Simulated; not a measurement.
**NiBi (rocksalt): the equilibrium volume**

At what volume is NiBi (rocksalt) free of pressure? The start comes from a prototype table, not from a measured structure.

Computed with an electronic-structure code (DFT PBE, scalar-relativistic, plane waves, PAW, unless a step's input says otherwise).

3 further runs of the same task are left out: 2 that didn't finish, 1 set aside as unsound or not needed. Runs told in other sessions of the task aren't counted.

**1. The system as given**

The structure is cubic, space group Fm-3m (No. 225). The conventional cell has a = 5.437 Å, b = 5.437 Å, c = 5.437 Å, α = 90.00°, β = 90.00°, γ = 90.00°. Around Ni (site symmetry m-3m) lie 6 Bi at 2.72 Å. Around Bi (site symmetry m-3m) lie 6 Ni at 2.72 Å.

As a file:

```xyz
2
Lattice="0.0000 2.7185 2.7185 2.7185 0.0000 2.7185 2.7185 2.7185 0.0000" Properties=species:S:1:pos:R:3 pbc="T T T"
Ni    2.7185    2.7185    2.7185
Bi    0.0000    0.0000    0.0000
```

The moments start at Ni 0.80 μB.

**2. At the starting volume**

The input, input.yaml:

```yaml
crystal:
  lattice:
    - [0.0, 2.7184831508, 2.7184831508]
    - [2.7184831508, 0.0, 2.7184831508]
    - [2.7184831508, 2.7184831508, 0.0]
  atoms:
    - { symbol: Ni, position: [0.5, 0.5, 0.5], spin: 0.8 }
    - { symbol: Bi, position: [0.0, 0.0, 0.0] }
basis:
  ecutwfc: 420
  ecutrho_ratio: 4
kpoints:
  mp_grid: { grid: [12, 12, 12] }
hamiltonian:
  xc: pbe
scf:
  occupations: { method: gaussian, width: 0.05 }
output:
  forces: true
  stress: true
  eigenvalues: true
  populations: true
magnetization:
  spin_polarized: true
```

The run is started by

```bash
$ dft run input.yaml --threads 2 --pin off --max-ram 2662MiB --backend cpu --events-out ev --progress --plain --runs-dir out
```

The log of the run, cut to the lines that bear on the results:

```text
Warning: RAYON_NUM_THREADS=2 ignored (pool sized by the plan → 2); use --threads N
[...]
Pseudopotentials: kind: paw
Pseudopotential: Ni, paw, valence charge 18, recommended cutoff 420 eV (normal), Ni.paw
Pseudopotential: Bi, paw, valence charge 15, recommended cutoff 420 eV (normal), Bi.paw
Functional definition: PBE
[...]
Crystal: 2 atoms, lattice volume = 40.180 Å³
Basis set: ecut = 420 eV, 749 PW (Γ), exchange–correlation on 54×54×54 points (8 copies of the dense FFT grid, shifted against one another)
Bands: 21, of which v1, the nominal top of the filled ones, is band 17 counted from 1 (16 counted from 0)
Symmetry: 48 space group operations
Space group: Fm-3m (ITA 225), of the structure as read, at distance tolerance 3.4e-5 Å
Magnetic group: BNS 225.116 (UNI 1618), of the structure as read, at distance tolerance 3.4e-5 Å
k-points: 72 of 1728
[...]
Starting moments: Σ|m| = 0.8 μB on 1 of 2 sites
[...]
SCF iter   1: F=—  HF=-18233.738702 eV  |F-HF|=—  |Δ(HF+E_count)|=         —  Δρ=7.85e-2 (↑2.17e-2 ↓7.85e-2)  dr2=1.60e0  dr2_m=8.23e-1  M=0.127 μB ∫|m|=0.166 μB  β_m=0.30  ethr=3.10e-3  ⟨swp⟩=4.9  Hψ=11961  notcnv=0
[...]
spin=Collinear: Kerker preconditioning applied to the charge; magnetization (m = ρ↑ − ρ↓) channel mixes plain (no charge-response kernel on spin).
[...]
SCF iter  12: F=-18235.846811 eV  HF=-18235.846811 eV  |F-HF|=2.27e-9  |Δ(HF+E_count)|=  7.17e-10  Δρ=1.45e-6 (↑1.45e-6 ↓1.31e-6)  dr2=2.45e-9  dr2_m=1.84e-12  M=0.000 μB ∫|m|=0.000 μB  ethr=2.91e-11  ⟨swp⟩=5.3  Hψ=10756  notcnv=0
[...]
WARN: the starting moments were not kept: the SCF closed with an absolute magnetisation of 1.5e-6 μB, where they sum to 0.8 μB in size (1 site). That is at most 0.1 of that sum. Measured as dr2_m measures the in/out step, that magnetisation stands 4.8e-12 eV from none, at or under the [...]
SCF converged after 12 iterations
Magnetization: 0.0000 μB (16.5000 up, 16.5000 down)
Absolute magnetization: 0.0000 μB (∫|ρ↑−ρ↓|, with the PAW one-centre terms)
Spin contamination: 0.0000 ħ² per cell (⟨S²⟩ above its minimum at these occupations)
Per-site moments (μB) at R_I (Å): [(1.291605987592838e-6, 1.121374299705), (-4.715966034205664e-8, 1.121374299705)]
Free energy (F): -18235.846811 eV
[...]
E sigma→0 (E₀):  -18235.845758 eV
Entropy (-TS):   -0.002104 eV (-1.052 meV/atom)
Fermi energy:    13.863189 eV
[...]
--- Forces (eV/Å), atoms counted from 1 ---
  atom   1  Ni     0.00000000    -0.00000000     0.00000000
  atom   2  Bi    -0.00000000     0.00000000     0.00000000
[...]
--- Stress (GPa, compression-positive) ---
        1.273434      -0.000000      -0.000000
        0.000000       1.273434       0.000000
        0.000000       0.000000       1.273434
  P = ⅓ Tr σ = 1.2734 GPa (12.734 kbar)
--- Band table (eV; the first three rows and the last of 144) ---
  k-point 0 ↑: bands = ["-88.7597", "-49.1906", "-49.1906", "-49.1906", "-8.7573", "-8.7573", "-8.7353", "-8.7353", "-8.7353", "0.9070", "12.3775", "12.3775", "12.3775", "12.4694", "12.4694", "16.2473", "16.2473", "16.2473", "18.7146", "22.1907", "23.6137"]
[...]
--- Löwdin populations: 2 sites ---
  site symbol       q [e]    m [muB]
     0     Ni     17.6581     0.0000
     1     Bi     15.1684    -0.0000
  spilling = 0.005258 (of n_electrons = 33.000000)
```

Wall time 4.5 s (2 threads of Arm Neoverse V2, shared host); peak memory 0.4 GiB.

This gives: volume 20.090 Å³/atom, pressure 1.27 GPa, a metal on this mesh, no moment left.

**3. Volume 20.261 Å³/atom**

The input, input.yaml:

```yaml
crystal:
  lattice:
    - [0.0, 2.7261543936, 2.7261543936]
    - [2.7261543936, 0.0, 2.7261543936]
    - [2.7261543936, 2.7261543936, 0.0]
  atoms:
    - { symbol: Ni, position: [0.5, 0.5, 0.5], spin: 0.05 }
    - { symbol: Bi, position: [0.0, 0.0, 0.0] }
basis:
  ecutwfc: 420
  ecutrho_ratio: 4
kpoints:
  mp_grid: { grid: [12, 12, 12] }
hamiltonian:
  xc: pbe
scf:
  occupations: { method: gaussian, width: 0.05 }
output:
  forces: true
  stress: true
  eigenvalues: true
  populations: true
magnetization:
  spin_polarized: true
```

The run is started by

```bash
$ dft run input.yaml --threads 2 --pin off --max-ram 2662MiB --backend cpu --events-out ev --progress --plain --runs-dir out
```

The log of the run, cut to the lines that bear on the results:

```text
Warning: RAYON_NUM_THREADS=2 ignored (pool sized by the plan → 2); use --threads N
[...]
[... 4 set-up lines as earlier in the session ...]
[...]
Crystal: 2 atoms, lattice volume = 40.521 Å³
Basis set: ecut = 420 eV, 821 PW (Γ), exchange–correlation on 54×54×54 points (8 copies of the dense FFT grid, shifted against one another)
Bands: 21, of which v1, the nominal top of the filled ones, is band 17 counted from 1 (16 counted from 0)
[... 2 set-up lines as earlier in the session ...]
Magnetic group: BNS 225.116 (UNI 1618), of the structure as read, at distance tolerance 3.4e-5 Å
k-points: 72 of 1728
[...]
Starting moments: Σ|m| = 0.05 μB on 1 of 2 sites
[...]
WARN: the starting moments were not kept: the SCF closed with an absolute magnetisation of 2.5e-7 μB, where they sum to 0.05 μB in size (1 site). That is at most 0.1 of that sum. Measured as dr2_m measures the in/out step, that magnetisation stands 1.3e-13 eV from none, at or under the [...]
SCF converged after 13 iterations
Magnetization: 0.0000 μB (16.5000 up, 16.5000 down)
Absolute magnetization: 0.0000 μB (∫|ρ↑−ρ↓|, with the PAW one-centre terms)
Spin contamination: 0.0000 ħ² per cell (⟨S²⟩ above its minimum at these occupations)
Per-site moments (μB) at R_I (Å): [(2.1477247397116068e-7, 1.12453868736), (-6.676724223086595e-9, 1.12453868736)]
Free energy (F): -18235.848737 eV
[...]
E sigma→0 (E₀):  -18235.847726 eV
Entropy (-TS):   -0.002022 eV (-1.011 meV/atom)
Fermi energy:    13.705172 eV
[...]
--- Forces (eV/Å), atoms counted from 1 ---
  atom   1  Ni     0.00000000    -0.00000000    -0.00000000
  atom   2  Bi    -0.00000000     0.00000000    -0.00000000
[...]
--- Stress (GPa, compression-positive) ---
        0.539885       0.000000      -0.000000
        0.000000       0.539885       0.000000
        0.000000      -0.000000       0.539885
  P = ⅓ Tr σ = 0.5399 GPa (5.399 kbar)
--- Band table (eV; the first three rows and the last of 144) ---
[... band rows left out ...]
[...]
--- Löwdin populations: 2 sites ---
  site symbol       q [e]    m [muB]
     0     Ni     17.6580     0.0000
     1     Bi     15.1693    -0.0000
  spilling = 0.005233 (of n_electrons = 33.000000)
```

It took 4.7 s on 2 threads of Arm Neoverse V2, shared host; peak memory 0.4 GiB.

This gives: volume 20.261 Å³/atom, pressure 0.54 GPa, metallic, no moment left.

**4. Next volume: 20.391 Å³/atom**

Changes to input.yaml since step 3:

```diff
@@ -2,5 +2,5 @@
   lattice:
-    - [0.0, 2.7261543936, 2.7261543936]
-    - [2.7261543936, 0.0, 2.7261543936]
-    - [2.7261543936, 2.7261543936, 0.0]
+    - [0.0, 2.7320073344, 2.7320073344]
+    - [2.7320073344, 0.0, 2.7320073344]
+    - [2.7320073344, 2.7320073344, 0.0]
   atoms:
```

The run is started by

```bash
$ dft run input.yaml --threads 2 --pin off --max-ram 2662MiB --backend cpu --events-out ev --progress --plain --runs-dir out
```

The log of the run, cut to the lines that bear on the results:

```text
Warning: RAYON_NUM_THREADS=2 ignored (pool sized by the plan → 2); use --threads N
[...]
[... 4 set-up lines as earlier in the session ...]
[...]
Crystal: 2 atoms, lattice volume = 40.783 Å³
Basis set: ecut = 420 eV, 821 PW (Γ), exchange–correlation on 54×54×54 points (8 copies of the dense FFT grid, shifted against one another)
Bands: 21, of which v1, the nominal top of the filled ones, is band 17 counted from 1 (16 counted from 0)
[... 2 set-up lines as earlier in the session ...]
Magnetic group: BNS 225.116 (UNI 1618), of the structure as read, at distance tolerance 3.4e-5 Å
k-points: 72 of 1728
[...]
Starting moments: Σ|m| = 0.05 μB on 1 of 2 sites
[...]
WARN: the starting moments were not kept: the SCF closed with an absolute magnetisation of 4.6e-7 μB, where they sum to 0.05 μB in size (1 site). That is at most 0.1 of that sum. Measured as dr2_m measures the in/out step, that magnetisation stands 4.5e-13 eV from none, at or under the [...]
SCF converged after 13 iterations
Magnetization: 0.0000 μB (16.5000 up, 16.5000 down)
Absolute magnetization: 0.0000 μB (∫|ρ↑−ρ↓|, with the PAW one-centre terms)
Spin contamination: 0.0000 ħ² per cell (⟨S²⟩ above its minimum at these occupations)
Per-site moments (μB) at R_I (Å): [(3.871923585960233e-7, 1.12695302544), (-1.4448485834097884e-8, 1.12695302544)]
Free energy (F): -18235.849175 eV
[...]
E sigma→0 (E₀):  -18235.848197 eV
Entropy (-TS):   -0.001956 eV (-0.978 meV/atom)
Fermi energy:    13.586420 eV
[...]
--- Forces (eV/Å), atoms counted from 1 ---
  atom   1  Ni     0.00000000     0.00000000     0.00000000
  atom   2  Bi    -0.00000000     0.00000000    -0.00000000
[...]
--- Stress (GPa, compression-positive) ---
       -0.002670      -0.000000       0.000000
       -0.000000      -0.002670       0.000000
       -0.000000       0.000000      -0.002670
  P = ⅓ Tr σ = -0.0027 GPa (-0.027 kbar)
--- Band table (eV; the first three rows and the last of 144) ---
[... band rows left out ...]
[...]
--- Löwdin populations: 2 sites ---
  site symbol       q [e]    m [muB]
     0     Ni     17.6579     0.0000
     1     Bi     15.1700    -0.0000
  spilling = 0.005214 (of n_electrons = 33.000000)
```

It took 4.7 s on 2 threads of Arm Neoverse V2, shared host; peak memory 0.41 GiB.

This gives: volume 20.391 Å³/atom, pressure 0.00 GPa, no gap, no moment left.

**5. The way to zero pressure**

```csv
step,level,mesh,relaxed,volume (Å³/atom),pressure (GPa)
2,PBE,12×12×12,nothing,20.090,1.27
3,PBE,12×12×12,nothing,20.261,0.54
4,PBE,12×12×12,nothing,20.391,0.00
```

How the cell compares, before and after:

| cell as typed | before | after | change |
| --- | --- | --- | --- |
| a (Å) | 3.845 | 3.864 | +0.5 % |
| b (Å) | 3.845 | 3.864 | +0.5 % |
| c (Å) | 3.845 | 3.864 | +0.5 % |
| volume (Å³/atom) | 20.090 | 20.391 | +1.5 % |
| shortest distance (Å) | 2.718 | 2.732 | +0.5 % |
| space group | Fm-3m | Fm-3m | same |

**6. What came out**

| quantity | value |
| --- | --- |
| volume | 20.391 Å³/atom |
| pressure | 0.00 GPa |
| conventional cell | a = 5.464 Å, b = 5.464 Å, c = 5.464 Å, α = 90.00°, β = 90.00°, γ = 90.00° |
| gap on the mesh | none (metal) |

**Reading.** From the first run shown, the volume went from 20.09 to 20.39 Å³/atom (+1.5 %) in 3 runs, where the pressure is zero within 0.01 GPa. Spin–orbit coupling is left out, though the cell holds Bi; in elements this heavy it can shift levels and gaps by tenths of an eV. A run loses the moments it was seeded with; other starts can end magnetic.
